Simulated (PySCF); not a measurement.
**C5H12OS: a tour of settings**

Aim: see how C5H12OS (`CC[C@@H](C)[S@@](C)=O`) answers to the choice of functional, basis, grid and SCF options.

Programs: PySCF 2.14.0, with density-fitted response routines of our own. Each step states its level of theory. These are calculated values for one molecule in the gas phase, unless marked as measured. Atoms count from 0, in the outputs and in this text.

### 1 Starting geometry

19 atoms, charge 0, multiplicity 1; geometry from: GFN2-xTB.

Bonds of the start (Å): C0–C1 1.52, C1–C2 1.52, C2–C3 1.51, C2–S4 1.88, S4–C5 1.85, S4–O6 1.46, C0–H7 1.09, C0–H8 1.09, C0–H9 1.09, C1–H10 1.09, C1–H11 1.09, C2–H12 1.09, C3–H13 1.09, C3–H14 1.09, C3–H15 1.09, C5–H16 1.08, C5–H17 1.08, C5–H18 1.09.

### 2 Nuclear shieldings: PBE0/pcSseg-1

Job settings and geometry (Å):

```
{"job": {"kind": "nmr", "xc": "PBE0", "basis": "pcSseg-1"}, "charge": 0, "multiplicity": 1}
C     -2.252448     0.042325    -0.905501
C     -1.554708    -0.065566     0.444624
C     -0.085658     0.335342     0.366502
C      0.581538     0.356460     1.725834
S      0.746855    -0.961815    -0.708637
C      2.324398    -0.036276    -0.976004
O      1.073743    -2.067010     0.194028
H     -2.191968     1.060386    -1.285649
H     -1.793228    -0.625629    -1.629918
H     -3.301852    -0.224411    -0.810120
H     -1.615251    -1.092720     0.811566
H     -2.065311     0.576674     1.167359
H      0.019067     1.282783    -0.164487
H      0.796598    -0.669968     2.024770
H     -0.071739     0.801248     2.473399
H      1.511743     0.919588     1.710356
H      2.096409     0.886511    -1.495972
H      2.811250     0.153982    -0.027522
H      2.960760    -0.662653    -1.592477
```

Level: GIAO PBE0/pcSseg-1 NMR shielding, non-relativistic, gas phase.

The run is started by

```sh
OMP_NUM_THREADS=1 python probes_run.py task.json out
```

One launch serves the whole session: the jobs run in the order shown.

Standard output:

```text
coarse grid: 15584 points
cycle   1  E = -670.3891815822  dE =  8.772e-01  |g| = 9.097e-01  |ddm| = 3.826e+00
cycle   2  E = -669.7047855127  dE =  6.844e-01  |g| = 2.025e+00  |ddm| = 3.667e+00
cycle   3  E = -670.5396296247  dE = -8.348e-01  |g| = 2.652e-01  |ddm| = 3.136e+00
cycle   4  E = -670.5550488793  dE = -1.542e-02  |g| = 9.735e-02  |ddm| = 3.492e-01
cycle   5  E = -670.5572905537  dE = -2.242e-03  |g| = 2.061e-02  |ddm| = 1.113e-01
cycle   6  E = -670.5573862552  dE = -9.570e-05  |g| = 6.571e-03  |ddm| = 2.633e-02
cycle   7  E = -670.5573964577  dE = -1.020e-05  |g| = 1.362e-03  |ddm| = 7.064e-03
cycle   8  E = -670.5573968930  dE = -4.353e-07  |g| = 4.396e-04  |ddm| = 2.182e-03
final grid: 143464 points
cycle   9  E = -670.6125249324  dE = -3.869e-05  |g| = 1.176e-02  |ddm| = 3.224e-02
cycle  10  E = -670.6124788223  dE =  4.611e-05  |g| = 1.858e-02  |ddm| = 2.844e-02
cycle  11  E = -670.6125553316  dE = -7.651e-05  |g| = 3.425e-03  |ddm| = 2.086e-02
cycle  12  E = -670.6125576224  dE = -2.291e-06  |g| = 2.639e-04  |ddm| = 3.122e-03
cycle  13  E = -670.6125576375  dE = -1.511e-08  |g| = 1.391e-04  |ddm| = 4.904e-04
cycle  14  E = -670.6125576419  dE = -4.388e-09  |g| = 2.969e-05  |ddm| = 1.374e-04
cycle  15  E = -670.6125576421  dE = -2.083e-10  |g| = 7.906e-06  |ddm| = 4.012e-05
converged SCF energy = -670.6125576421

GIAO shielding tensors (ppm)
atom      isotropic    diamagn.    paramagn.     s11        s22        s33       span
  0 C      172.017     247.281     -75.264    158.632    170.940    186.480     27.848
  1 C      157.982     248.875     -90.893    136.925    160.381    176.639     39.713
  2 C      121.942     255.875    -133.933    107.463    113.256    145.107     37.644
  3 C      178.171     248.329     -70.158    156.978    179.272    198.263     41.285
  4 S      211.328    1054.707    -843.379     49.827    157.618    426.538    376.710
  5 C      145.587     255.015    -109.428    109.714    138.262    188.784     79.070
  6 O      311.137     398.158     -87.021    100.085    337.123    496.202    396.117
  7 H       31.095      30.293       0.803     26.912     29.026     37.347     10.435
  8 H       30.122      30.316      -0.194     24.334     30.598     35.435     11.100
  9 H       30.594      28.028       2.566     25.819     27.503     38.462     12.644
 10 H       30.078      32.186      -2.108     26.198     30.072     33.963      7.766
 11 H       30.279      31.800      -1.521     24.203     30.326     36.307     12.104
 12 H       29.992      35.839      -5.847     26.748     29.943     33.286      6.538
 13 H       29.361      31.154      -1.793     24.771     29.397     33.916      9.145
 14 H       31.052      30.820       0.232     25.753     29.661     37.743     11.990
 15 H       30.667      31.453      -0.786     24.920     28.688     38.392     13.472
 16 H       30.435      31.861      -1.427     26.111     28.259     36.934     10.822
 17 H       29.247      31.822      -2.575     24.988     29.659     33.095      8.108
 18 H       29.241      29.257      -0.015     25.933     26.807     34.984      9.052
```

Run time: 31 s. Hardware: 1 thread of Intel Xeon Platinum 8488C, shared host; peak memory 0.81 GiB.

The references, computed at this level on geometries of the same kind, shield at (ppm): 1H TMS 31.72, 13C TMS 186.9, 17O H2O 336.1, 33S CS2 504. Their shielding less the atom's gives the shift. The references are single molecules in the gas phase, so shifts against H2O, NH3, PH3, H3PO4 or CFCl3 are not on the usual liquid scales and can be off by tens of ppm. Atoms listed in one row are averaged.

```csv
atoms,environment,σ (ppm),δ (ppm),δ scaled to CDCl3
C2,sp3 CH bonded to S,121.9,65.0,57.1
C5,methyl carbon bonded to S,145.6,41.3,34.0
C1,sp3 CH2,158.0,28.9,26.3
C0,methyl carbon,172.0,14.9,12.6
C3,methyl carbon,178.2,8.8,6.6
"H16, H17, H18",hydrogen on a methyl carbon bonded to S,29.64,2.08,2.06
H12,hydrogen on an sp3 CH bonded to S,29.99,1.72,1.73
H10,hydrogen on an sp3 CH2,30.08,1.64,1.65
H11,hydrogen on an sp3 CH2,30.28,1.44,1.46
"H13, H14, H15",hydrogen on a methyl carbon,30.36,1.36,1.38
"H7, H8, H9",hydrogen on a methyl carbon,30.60,1.11,1.15
S4,sulfoxide sulfur,211,292,–
O6,S=O oxygen,311.1,24.9,–
```

The scaled column applies a straight-line fit of computed shieldings to shifts measured in CDCl3, with any fitted terms for Cl, Br or S neighbours (root-mean-square error 0.16 ppm for H, 1.9 ppm for C).

Charges from the same density, by scheme (e):

```csv
atoms,Mulliken,IAO,Hirshfeld,ESP fit
C0,-0.26,-0.42,-0.12,-0.08
C1,-0.23,-0.26,-0.07,-0.15
C2,-0.50,-0.23,-0.03,0.16
C3,-0.20,-0.43,-0.13,-0.50
S4,0.60,1.06,0.35,0.34
C5,-0.39,-0.58,-0.13,-0.61
O6,-0.61,-0.90,-0.35,-0.46
```

Mayer bond orders: C0–C1 1.06, C1–C2 0.99, C2–C3 1.01, C2–S4 0.84, S4–C5 0.89, S4–O6 1.52.

### 3 TDDFT and polarisability: PBE0/def2-SVPD

Same as in step 2 but for these lines:

```diff
@@ -1,2 +1,2 @@
-{"job": {"kind": "nmr", "xc": "PBE0", "basis": "pcSseg-1"}, "charge": 0, "multiplicity": 1}
+{"job": {"kind": "uv", "xc": "PBE0", "basis": "def2-SVPD", "nstates": 6, "ntriplets": 2}, "charge": 0, "multiplicity": 1}
 C     -2.252448     0.042325    -0.905501
```

Level: TDDFT PBE0/def2-SVPD, vertical, gas phase, core orbitals frozen in the response.

Standard output:

```text
coarse grid: 15584 points
cycle   1  E = -670.1241166745  dE =  8.102e-01  |g| = 8.617e-01  |ddm| = 6.026e+00
cycle   2  E = -669.4503008225  dE =  6.738e-01  |g| = 1.979e+00  |ddm| = 3.554e+00
cycle   3  E = -670.2704946128  dE = -8.202e-01  |g| = 2.372e-01  |ddm| = 2.763e+00
cycle   4  E = -670.2829802269  dE = -1.249e-02  |g| = 9.076e-02  |ddm| = 4.721e-01
cycle   5  E = -670.2850050741  dE = -2.025e-03  |g| = 1.947e-02  |ddm| = 1.700e-01
cycle   6  E = -670.2851001251  dE = -9.505e-05  |g| = 5.235e-03  |ddm| = 4.568e-02
cycle   7  E = -670.2851067713  dE = -6.646e-06  |g| = 1.185e-03  |ddm| = 9.731e-03
final grid: 143464 points
cycle   8  E = -670.3664396654  dE = -5.295e-05  |g| = 1.156e-02  |ddm| = 1.481e-01
cycle   9  E = -670.3663965776  dE =  4.309e-05  |g| = 1.786e-02  |ddm| = 4.076e-02
cycle  10  E = -670.3664701207  dE = -7.354e-05  |g| = 3.555e-03  |ddm| = 2.579e-02
cycle  11  E = -670.3664727330  dE = -2.612e-06  |g| = 2.582e-04  |ddm| = 4.239e-03
cycle  12  E = -670.3664727480  dE = -1.501e-08  |g| = 1.362e-04  |ddm| = 8.699e-04
cycle  13  E = -670.3664727526  dE = -4.597e-09  |g| = 3.124e-05  |ddm| = 2.927e-04
cycle  14  E = -670.3664727528  dE = -2.342e-10  |g| = 8.051e-06  |ddm| = 6.781e-05
converged SCF energy = -670.3664727528

Static polarisability (au): isotropic 86.812, principal 79.460 83.182 97.795

Singlet excitations
state   eV       nm        f      main configurations
  1   5.7514    215.6   0.01826   H->L+1 0.70, H->L 0.19
  2   5.9453    208.5   0.04341   H->L 0.68, H->L+2 0.14, H->L+1 0.11
  3   6.3067    196.6   0.03018   H->L+2 0.70, H->L+1 0.12, H->L 0.09
  4   6.5932    188.0   0.04245   H->L+3 0.89
  5   6.8351    181.4   0.00247   H-1->L+1 0.67, H-1->L+2 0.14
  6   7.0167    176.7   0.00589   H->L+4 0.39, H->L+5 0.35

Triplet excitations (Tamm-Dancoff, eV): 5.0523 5.2586
```

Run time: 48 s. Hardware: 1 thread of Intel Xeon Platinum 8488C, shared host; peak memory 0.96 GiB.

Frontier orbitals and where they lie:

```csv
orbital,eV,atoms
HOMO−3,-9.76,"C1 20 %, C2 16 %, C0 14 %"
HOMO−2,-9.54,"C1 20 %, C2 19 %, C0 14 %"
HOMO−1,-7.74,"O6 56 %, S4 13 %, C5 11 %"
HOMO,-6.61,"O6 47 %, S4 30 %, C2 8 %"
LUMO,0.47,"S4 37 %, C5 14 %, H16 9 %"
LUMO+1,0.55,"S4 25 %, C1 9 %, C5 8 %"
LUMO+2,0.85,"S4 41 %, C0 8 %, H7 8 %"
```

With each of the 6 states as a Gaussian band of 0.4 eV half-width at 1/e, the curve within the window shown has maxima at 200 nm (ε 3,200) L/(mol cm). Beyond the last state computed it falls off for lack of states. The curve at chosen wavelengths:

(nm, ε (L/mol/cm)): (169, 227), (172, 439), (175, 764), (178, 1205), (180, 1546), (183, 2074), (186, 2538), (189, 2871), (192, 3061), (195, 3147), (197, 3172), (200, 3187), (203, 3173), (206, 3105), (209, 2950), (212, 2692), (214, 2467), (217, 2077), (220, 1661), (223, 1264), (226, 917), (229, 635), (231, 486), (234, 314), (237, 195), (240, 117)

Ground-state properties from the same run:

```csv
property,computed
dipole moment (D),3.66
polarisability (Å³),12.86
HOMO–LUMO gap (eV),7.08
−ε(HOMO) (eV),6.61
```

### 4 Shielding tensors: WP04/pcSseg-1

Same as in step 3 but for these lines:

```diff
@@ -1,2 +1,2 @@
-{"job": {"kind": "uv", "xc": "PBE0", "basis": "def2-SVPD", "nstates": 6, "ntriplets": 2}, "charge": 0, "multiplicity": 1}
+{"job": {"kind": "nmr", "xc": "WP04", "basis": "pcSseg-1", "pop": false, "grid": 3}, "charge": 0, "multiplicity": 1}
 C     -2.252448     0.042325    -0.905501
```

Level: GIAO WP04/pcSseg-1 NMR shielding, non-relativistic, gas phase.

Standard output:

```text
coarse grid: 15584 points
cycle   1  E = -681.2738117985  dE =  7.878e-01  |g| = 1.287e+00  |ddm| = 3.911e+00
cycle   2  E = -679.0695237534  dE =  2.204e+00  |g| = 3.221e+00  |ddm| = 6.381e+00
cycle   3  E = -681.5018206486  dE = -2.432e+00  |g| = 6.224e-01  |ddm| = 6.095e+00
cycle   4  E = -681.5889081863  dE = -8.709e-02  |g| = 2.446e-01  |ddm| = 8.257e-01
cycle   5  E = -681.6023129187  dE = -1.340e-02  |g| = 6.780e-02  |ddm| = 2.679e-01
cycle   6  E = -681.6032652593  dE = -9.523e-04  |g| = 2.352e-02  |ddm| = 8.599e-02
cycle   7  E = -681.6033986918  dE = -1.334e-04  |g| = 5.903e-03  |ddm| = 2.435e-02
cycle   8  E = -681.6034060177  dE = -7.326e-06  |g| = 1.852e-03  |ddm| = 7.718e-03
final grid: 221248 points
cycle   9  E = -681.6816566584  dE = -7.273e-05  |g| = 1.252e-02  |ddm| = 3.996e-02
cycle  10  E = -681.6815770846  dE =  7.957e-05  |g| = 2.267e-02  |ddm| = 2.970e-02
cycle  11  E = -681.6816893697  dE = -1.123e-04  |g| = 4.833e-03  |ddm| = 2.368e-02
cycle  12  E = -681.6816940364  dE = -4.667e-06  |g| = 4.483e-04  |ddm| = 4.526e-03
cycle  13  E = -681.6816940769  dE = -4.053e-08  |g| = 2.549e-04  |ddm| = 7.889e-04
cycle  14  E = -681.6816940919  dE = -1.496e-08  |g| = 4.811e-05  |ddm| = 2.475e-04
cycle  15  E = -681.6816940924  dE = -5.443e-10  |g| = 1.457e-05  |ddm| = 6.629e-05
converged SCF energy = -681.6816940924

GIAO shielding tensors (ppm)
atom      isotropic    diamagn.    paramagn.     s11        s22        s33       span
  0 C      158.484     248.071     -89.587    146.103    156.457    172.893     26.789
  1 C      144.193     250.716    -106.524    123.915    146.305    162.359     38.444
  2 C      107.120     258.272    -151.152     89.568     99.481    132.311     42.743
  3 C      163.710     249.629     -85.919    143.573    165.267    182.290     38.716
  4 S      151.245    1059.469    -908.224     -7.921     93.835    367.821    375.742
  5 C      132.833     255.234    -122.401     99.912    123.382    175.204     75.292
  6 O      286.303     401.415    -115.112     90.406    306.178    462.326    371.921
  7 H       31.328      31.184       0.143     27.525     29.443     37.014      9.489
  8 H       30.504      31.646      -1.142     25.253     31.005     35.255     10.002
  9 H       30.898      27.660       3.237     26.627     27.996     38.070     11.443
 10 H       30.318      33.115      -2.797     26.724     30.375     33.853      7.129
 11 H       30.590      32.057      -1.468     25.051     30.649     36.068     11.017
 12 H       30.164      37.518      -7.354     27.258     30.347     32.888      5.631
 13 H       29.587      32.164      -2.577     25.349     29.816     33.596      8.247
 14 H       31.262      31.278      -0.016     26.381     30.032     37.374     10.993
 15 H       30.936      32.328      -1.392     25.755     29.238     37.814     12.059
 16 H       30.664      32.885      -2.221     26.750     28.700     36.542      9.792
 17 H       29.575      32.604      -3.029     25.620     29.914     33.191      7.571
 18 H       29.622      29.134       0.488     26.635     27.375     34.855      8.219
```

Run time: 36 s. Hardware: 1 thread of Intel Xeon Platinum 8488C, shared host; peak memory 0.84 GiB.

This run: δ C2 68.0, C5 42.3, C1 30.9, C0 16.6, H16 2.04, H12 1.83 ppm (means over like atoms).

(Continued in part 2 of 2.)
